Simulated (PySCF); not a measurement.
# Si4H10: NMR shifts at several levels of theory, part 2 of 2

PySCF 2.14.0. Atoms count from 0.

### Step 9. Shielding tensors: PBE0/aug-cc-pVDZ

What the job is given:

```
{"job": {"kind": "nmr", "xc": "PBE0", "basis": "aug-cc-pVDZ", "pop": true}, "charge": 0, "multiplicity": 1}
Si     0.011643     2.000213    -0.817014
Si     0.075949     0.154813     0.628015
Si     1.881405    -1.215787     0.029479
Si    -1.915547    -1.055934     0.388046
H      1.269777     2.802247    -0.715784
H     -0.130612     1.503687    -2.221038
H     -1.153035     2.882981    -0.499586
H      0.228534     0.620982     2.044643
H      3.173027    -0.471861     0.149802
H      1.702988    -1.644881    -1.392510
H      1.940194    -2.432868     0.896221
H     -1.910556    -2.270258     1.261126
H     -3.101234    -0.214017     0.737329
H     -2.040667    -1.490110    -1.038213
```

Level: GIAO PBE0/aug-cc-pVDZ NMR shielding, non-relativistic, gas phase.

Output:

```text
coarse grid: 12696 points
cycle   1  E = -1163.4432764812  dE = -3.433e-01  |g| = 1.129e-01  |ddm| = 7.226e+00
cycle   2  E = -1163.4470430357  dE = -3.767e-03  |g| = 3.658e-02  |ddm| = 6.927e-01
cycle   3  E = -1163.4473857002  dE = -3.427e-04  |g| = 2.290e-02  |ddm| = 2.056e-01
cycle   4  E = -1163.4476113044  dE = -2.256e-04  |g| = 2.992e-03  |ddm| = 7.347e-02
cycle   5  E = -1163.4476145800  dE = -3.276e-06  |g| = 6.208e-04  |ddm| = 1.340e-02
final grid: 101424 points
cycle   6  E = -1163.4676274327  dE = -5.663e-06  |g| = 9.989e-04  |ddm| = 1.136e-01
cycle   7  E = -1163.4676276117  dE = -1.790e-07  |g| = 6.528e-04  |ddm| = 9.791e-03
cycle   8  E = -1163.4676277748  dE = -1.630e-07  |g| = 1.124e-04  |ddm| = 2.635e-03
cycle   9  E = -1163.4676277801  dE = -5.341e-09  |g| = 2.942e-05  |ddm| = 4.244e-04
cycle  10  E = -1163.4676277805  dE = -3.661e-10  |g| = 2.687e-06  |ddm| = 1.246e-04
converged SCF energy = -1163.4676277805

GIAO shielding tensors (ppm)
atom      isotropic    diamagn.    paramagn.     s11        s22        s33       span
  0 Si     510.475     892.953    -382.478    499.408    503.930    528.088     28.680
  1 Si     529.229     887.289    -358.060    518.886    519.399    549.401     30.516
  2 Si     510.554     892.778    -382.225    499.381    504.270    528.011     28.630
  3 Si     510.686     892.835    -382.148    499.137    504.663    528.259     29.121
  4 H       27.486      30.244      -2.758     23.949     25.338     33.171      9.223
  5 H       27.735      31.112      -3.376     24.649     25.799     32.759      8.109
  6 H       27.489      30.261      -2.772     23.938     25.372     33.156      9.218
  7 H       28.028      28.584      -0.556     24.889     24.907     34.289      9.399
  8 H       27.484      30.172      -2.689     23.940     25.350     33.161      9.222
  9 H       27.732      31.038      -3.305     24.638     25.803     32.756      8.118
 10 H       27.487      30.135      -2.647     23.940     25.354     33.168      9.227
 11 H       27.485      30.143      -2.657     23.928     25.358     33.169      9.241
 12 H       27.488      30.183      -2.695     23.948     25.348     33.169      9.221
 13 H       27.735      31.034      -3.299     24.644     25.805     32.756      8.111
```

Wall time 21 s (1 thread of Arm Neoverse V1, shared host); peak memory 0.93 GiB.

In short: δ Si0 -93.9, Si1 -112.5, H4 3.83, H7 3.37 ppm (means over like atoms).

### Step 10. Shielding tensors: PBE0/IGLO-III

Settings changed since step 9:

```diff
@@ -1,2 +1,2 @@
-{"job": {"kind": "nmr", "xc": "PBE0", "basis": "aug-cc-pVDZ", "pop": true}, "charge": 0, "multiplicity": 1}
+{"job": {"kind": "nmr", "xc": "PBE0", "basis": "IGLO-III", "pop": true}, "charge": 0, "multiplicity": 1}
 Si     0.011643     2.000213    -0.817014
```

With the program's defaults for keys left out, this is: GIAO PBE0/IGLO-III NMR shielding, non-relativistic, gas phase.

Output:

```text
coarse grid: 12696 points
cycle   1  E = -1163.4855929136  dE = -4.582e-01  |g| = 2.474e-01  |ddm| = 2.587e+00
cycle   2  E = -1163.4905899099  dE = -4.997e-03  |g| = 1.028e-01  |ddm| = 1.736e-01
cycle   3  E = -1163.4913961647  dE = -8.063e-04  |g| = 2.354e-02  |ddm| = 7.146e-02
cycle   4  E = -1163.4915309389  dE = -1.348e-04  |g| = 9.944e-03  |ddm| = 3.467e-02
cycle   5  E = -1163.4915656676  dE = -3.473e-05  |g| = 9.774e-04  |ddm| = 1.112e-02
cycle   6  E = -1163.4915658756  dE = -2.080e-07  |g| = 2.024e-04  |ddm| = 1.115e-03
final grid: 101424 points
cycle   7  E = -1163.5079544957  dE = -5.745e-05  |g| = 2.464e-03  |ddm| = 1.668e-02
cycle   8  E = -1163.5079547006  dE = -2.049e-07  |g| = 8.740e-04  |ddm| = 1.424e-03
cycle   9  E = -1163.5079547490  dE = -4.845e-08  |g| = 2.178e-04  |ddm| = 5.331e-04
cycle  10  E = -1163.5079547568  dE = -7.746e-09  |g| = 9.640e-05  |ddm| = 2.467e-04
cycle  11  E = -1163.5079547594  dE = -2.650e-09  |g| = 7.147e-06  |ddm| = 9.286e-05
cycle  12  E = -1163.5079547594  dE = -1.432e-11  |g| = 1.406e-06  |ddm| = 8.837e-06
converged SCF energy = -1163.5079547594

GIAO shielding tensors (ppm)
atom      isotropic    diamagn.    paramagn.     s11        s22        s33       span
  0 Si     447.715     887.902    -440.187    438.568    444.198    460.379     21.811
  1 Si     477.257     890.019    -412.762    466.727    467.421    497.622     30.895
  2 Si     447.825     887.883    -440.058    438.598    444.670    460.207     21.609
  3 Si     447.867     887.883    -440.017    438.106    444.890    460.604     22.499
  4 H       27.441      29.176      -1.735     24.108     25.445     32.769      8.661
  5 H       27.659      29.631      -1.972     24.765     25.872     32.340      7.575
  6 H       27.443      29.187      -1.744     24.098     25.477     32.754      8.656
  7 H       27.986      30.704      -2.718     24.978     24.995     33.984      9.006
  8 H       27.439      29.127      -1.688     24.100     25.457     32.759      8.659
  9 H       27.657      29.576      -1.920     24.755     25.877     32.338      7.583
 10 H       27.443      29.112      -1.670     24.101     25.461     32.766      8.665
 11 H       27.440      29.118      -1.678     24.089     25.464     32.767      8.678
 12 H       27.443      29.147      -1.703     24.108     25.455     32.767      8.658
 13 H       27.659      29.589      -1.930     24.761     25.879     32.337      7.576
```

Wall time 32 s (1 thread of Arm Neoverse V1, shared host); peak memory 1.1 GiB.

This run: δ Si0 -102.5, Si1 -131.9, H4 3.86, H7 3.39 ppm (means over like atoms).

### Step 11. NMR shieldings: PBE0/pcSseg-0

Settings changed since step 10:

```diff
@@ -1,2 +1,2 @@
-{"job": {"kind": "nmr", "xc": "PBE0", "basis": "IGLO-III", "pop": true}, "charge": 0, "multiplicity": 1}
+{"job": {"kind": "nmr", "xc": "PBE0", "basis": "pcSseg-0", "pop": true}, "charge": 0, "multiplicity": 1}
 Si     0.011643     2.000213    -0.817014
```

With the program's defaults for keys left out, this is: GIAO PBE0/pcSseg-0 NMR shielding, non-relativistic, gas phase.

Output:

```text
coarse grid: 12696 points
cycle   1  E = -1161.9198753413  dE = -4.338e-01  |g| = 1.630e-01  |ddm| = 3.315e+00
cycle   2  E = -1161.9238280465  dE = -3.953e-03  |g| = 9.960e-02  |ddm| = 3.478e-01
cycle   3  E = -1161.9270758434  dE = -3.248e-03  |g| = 1.300e-02  |ddm| = 1.874e-01
cycle   4  E = -1161.9271441443  dE = -6.830e-05  |g| = 4.101e-03  |ddm| = 3.390e-02
cycle   5  E = -1161.9271501519  dE = -6.008e-06  |g| = 5.790e-04  |ddm| = 7.799e-03
final grid: 101424 points
cycle   6  E = -1162.0714156498  dE = -4.671e-06  |g| = 7.632e-04  |ddm| = 1.244e-02
cycle   7  E = -1162.0714157458  dE = -9.593e-08  |g| = 5.193e-04  |ddm| = 2.438e-03
cycle   8  E = -1162.0714158422  dE = -9.645e-08  |g| = 3.614e-05  |ddm| = 9.752e-04
cycle   9  E = -1162.0714158428  dE = -5.630e-10  |g| = 1.219e-05  |ddm| = 1.004e-04
converged SCF energy = -1162.0714158428

GIAO shielding tensors (ppm)
atom      isotropic    diamagn.    paramagn.     s11        s22        s33       span
  0 Si     496.016     880.534    -384.518    478.404    483.496    526.148     47.744
  1 Si     549.817     883.112    -333.295    548.214    550.398    550.840      2.626
  2 Si     496.197     880.501    -384.304    478.520    484.000    526.071     47.552
  3 Si     496.255     880.521    -384.266    478.187    484.299    526.278     48.091
  4 H       29.460      29.560      -0.100     25.285     27.257     35.836     10.551
  5 H       29.582      29.460       0.122     25.882     27.815     35.049      9.167
  6 H       29.464      29.562      -0.099     25.274     27.293     35.824     10.550
  7 H       30.192      30.941      -0.749     26.650     26.651     37.275     10.625
  8 H       29.459      29.529      -0.070     25.278     27.270     35.828     10.550
  9 H       29.581      29.426       0.155     25.873     27.822     35.047      9.174
 10 H       29.467      29.544      -0.078     25.286     27.283     35.831     10.544
 11 H       29.462      29.551      -0.089     25.269     27.280     35.836     10.567
 12 H       29.464      29.532      -0.068     25.295     27.265     35.831     10.536
 13 H       29.582      29.435       0.147     25.877     27.817     35.052      9.175
```

Run time: 4.9 s. Hardware: 1 thread of Arm Neoverse V1, shared host; peak memory 0.46 GiB.

This run: δ Si0 -147.6, Si1 -201.3, H4 3.33, H7 2.64 ppm (means over like atoms).

### Step 12. NMR shieldings: PBE0/pcSseg-2

Settings changed since step 11:

```diff
@@ -1,2 +1,2 @@
-{"job": {"kind": "nmr", "xc": "PBE0", "basis": "pcSseg-0", "pop": true}, "charge": 0, "multiplicity": 1}
+{"job": {"kind": "nmr", "xc": "PBE0", "basis": "pcSseg-2", "pop": true}, "charge": 0, "multiplicity": 1}
 Si     0.011643     2.000213    -0.817014
```

With the program's defaults for keys left out, this is: GIAO PBE0/pcSseg-2 NMR shielding, non-relativistic, gas phase.

Output:

```text
coarse grid: 12696 points
cycle   1  E = -1163.5114817516  dE = -4.125e-01  |g| = 1.831e-01  |ddm| = 2.650e+00
cycle   2  E = -1163.5161371990  dE = -4.655e-03  |g| = 8.096e-02  |ddm| = 1.875e-01
cycle   3  E = -1163.5167579246  dE = -6.207e-04  |g| = 1.935e-02  |ddm| = 7.000e-02
cycle   4  E = -1163.5168579035  dE = -9.998e-05  |g| = 8.682e-03  |ddm| = 3.195e-02
cycle   5  E = -1163.5168844867  dE = -2.658e-05  |g| = 7.939e-04  |ddm| = 1.077e-02
cycle   6  E = -1163.5168846338  dE = -1.471e-07  |g| = 1.506e-04  |ddm| = 9.864e-04
final grid: 101424 points
cycle   7  E = -1163.5324587595  dE = -3.693e-05  |g| = 2.324e-03  |ddm| = 2.012e-02
cycle   8  E = -1163.5324589489  dE = -1.894e-07  |g| = 9.681e-04  |ddm| = 2.026e-03
cycle   9  E = -1163.5324590424  dE = -9.352e-08  |g| = 2.816e-04  |ddm| = 9.117e-04
cycle  10  E = -1163.5324590663  dE = -2.384e-08  |g| = 6.055e-05  |ddm| = 3.860e-04
cycle  11  E = -1163.5324590674  dE = -1.181e-09  |g| = 5.241e-06  |ddm| = 7.130e-05
cycle  12  E = -1163.5324590675  dE = -6.366e-12  |g| = 1.212e-06  |ddm| = 7.074e-06
converged SCF energy = -1163.5324590675

GIAO shielding tensors (ppm)
atom      isotropic    diamagn.    paramagn.     s11        s22        s33       span
  0 Si     445.236     880.263    -435.028    436.553    441.584    457.570     21.017
  1 Si     481.026     883.102    -402.076    470.589    471.282    501.208     30.619
  2 Si     445.339     880.190    -434.851    436.549    442.069    457.400     20.850
  3 Si     445.383     880.212    -434.829    436.061    442.287    457.800     21.739
  4 H       27.442      29.015      -1.574     23.959     25.495     32.872      8.913
  5 H       27.636      29.833      -2.197     24.630     25.888     32.388      7.758
  6 H       27.444      29.034      -1.590     23.953     25.523     32.857      8.904
  7 H       28.004      29.866      -1.862     24.869     24.882     34.262      9.392
  8 H       27.439      28.968      -1.529     23.951     25.506     32.861      8.910
  9 H       27.633      29.773      -2.140     24.620     25.892     32.386      7.767
 10 H       27.444      28.942      -1.498     23.954     25.509     32.869      8.915
 11 H       27.441      28.953      -1.512     23.942     25.511     32.869      8.927
 12 H       27.444      28.985      -1.541     23.961     25.502     32.869      8.907
 13 H       27.635      29.789      -2.154     24.625     25.894     32.386      7.762
```

It took 46 s on 1 thread of Arm Neoverse V1, shared host; peak memory 1.2 GiB.

Key values: δ Si0 -104.0, Si1 -139.7, H4 3.74, H7 3.24 ppm (means over like atoms).

### Step 13. Side by side: NMR shifts

Shifts (ppm), means over like atoms, with basis size and wall time:

```tsv
run	H4	H7	Si0	Si1	functions	time
PBE0/6-31G*	3.86	3.43	-68.6	-99.4	92	7.6 s
PBE0/6-311+G(2d,p)	3.98	3.49	-101.1	-132.6	200	19 s
PBE0/def2-SVP	3.67	3.16	-96.7	-131.4	122	9.1 s
PBE0/def2-TZVP	3.98	3.48	-103.5	-138.3	208	22 s
PBE0/cc-pVDZ	3.68	3.21	-88.6	-112.0	122	10 s
PBE0/cc-pVTZ	3.75	3.30	-98.5	-135.6	276	35 s
PBE0/aug-cc-pVDZ	3.83	3.37	-93.9	-112.5	198	21 s
PBE0/IGLO-III	3.86	3.39	-102.5	-131.9	276	32 s
PBE0/pcSseg-0	3.33	2.64	-147.6	-201.3	72	4.9 s
PBE0/pcSseg-2	3.74	3.24	-104.0	-139.7	312	46 s
```

### Step 14. Outcome

This closing draws on all 2 parts.

| quantity | value |
| --- | --- |
| point group | C3v |
| rotational constants (main isotopes) | 1.89, 1.88, 1.05 GHz |
| 1H shifts against TMS (PBE0/6-31G*, means over atoms taken as alike) | 3.86, 3.43 ppm |
| 29Si shifts against TMS (PBE0/6-31G*, means over atoms taken as alike) | -68.6, -99.4 ppm |
| range of the shift of Si1 | -201.3 to -99.4 ppm |

In words: Single values in the summary come from the first run of each kind that ended normally (PBE0/6-31G*), which need not be the best level. The optimisation took 6 steps and gained 0.213 eV; among the close pairs (by a distance rule), Si1–Si3 changed most, from 2.291 to 2.343 Å. No frequency check was run at this level, so the end point may be a saddle. At PBE0/6-31G*: Shielding is most anisotropic at Si1 (span 22 ppm, paramagnetic term -365 ppm). Across the 10 runs the shift of Si1 moves most, between -201.3 (PBE0/pcSseg-0) and -99.4 ppm (PBE0/6-31G*). Part of that comes from the computed reference.
